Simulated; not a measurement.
# AcTe (CsCl type): a single-point run

The task is a single-point run on AcTe (CsCl type). The structure is shown as the input types it.

Method: DFT r2SCAN, scalar-relativistic, plane waves, PAW.

**1. The structure to begin with**

It takes space group Pm-3m (No. 221, cubic). The conventional cell has a = 4.075 Å, b = 4.075 Å, c = 4.075 Å, α = 90.00°, β = 90.00°, γ = 90.00°. Around Ac (site symmetry m-3m) lie 8 Te at 3.53 Å. Te (site symmetry m-3m) is surrounded by 8 Ac at 3.53 Å.

Structure file:

```
Ac Te
1.0
     4.07541    0.00000    0.00000
     0.00000    4.07541    0.00000
     0.00000    0.00000    4.07541
Ac Te
1 1
Direct
  0.00000 0.00000 0.00000
  0.50000 0.50000 0.50000
```

**2. The run**

input.yaml reads:

```yaml
crystal:
  lattice:
    - [4.0754115356, 0.0, 0.0]
    - [0.0, 4.0754115356, 0.0]
    - [0.0, 0.0, 4.0754115356]
  atoms:
    - { symbol: Ac, position: [0.0, 0.0, 0.0] }
    - { symbol: Te, position: [0.5, 0.5, 0.5] }
basis:
  ecutwfc: 600
  ecutrho_ratio: 5
kpoints:
  mp_grid: { grid: [8, 8, 8] }
hamiltonian:
  xc: r2scan
scf:
  occupations: { method: gaussian, width: 0.05 }
  mixing: { algorithm: broyden, beta: 1.0, ndim: 1, preconditioner: none }
  max_iter: 80
output:
  forces: true
  stress: true
```

Command:

```console
> dft run input.yaml --threads 2 --pin off --max-ram 3072MiB --backend cpu --events-out ev --progress --plain --runs-dir out
```

Q: Will this input give a usable result? If not, why, and what should change?

This run ends as converged. Convergence says nothing about whether the input makes sense.

Look at the input: scf.mixing.algorithm is broyden; scf.mixing.beta is 1.0; scf.mixing.ndim is 1; scf.mixing.preconditioner is none. The risk: mixing too aggressive. Here it converged all the same; such a setting changes the road, not the converged state. Several mixing settings were changed at once, so this run can't tell how much each is to blame.

Run again and compare: delete scf.mixing.algorithm, scf.mixing.beta, scf.mixing.ndim and scf.mixing.preconditioner (the default then holds).

Time and hardware: of two timed runs behind this (inputs of 2 atoms), the shorter took 6 s of wall time and the longer 8.1 s, on 2 threads of Arm Neoverse V2. Of these: r2SCAN single point, 6 s. The hosts were shared, so the times are rough. The program was a development build.
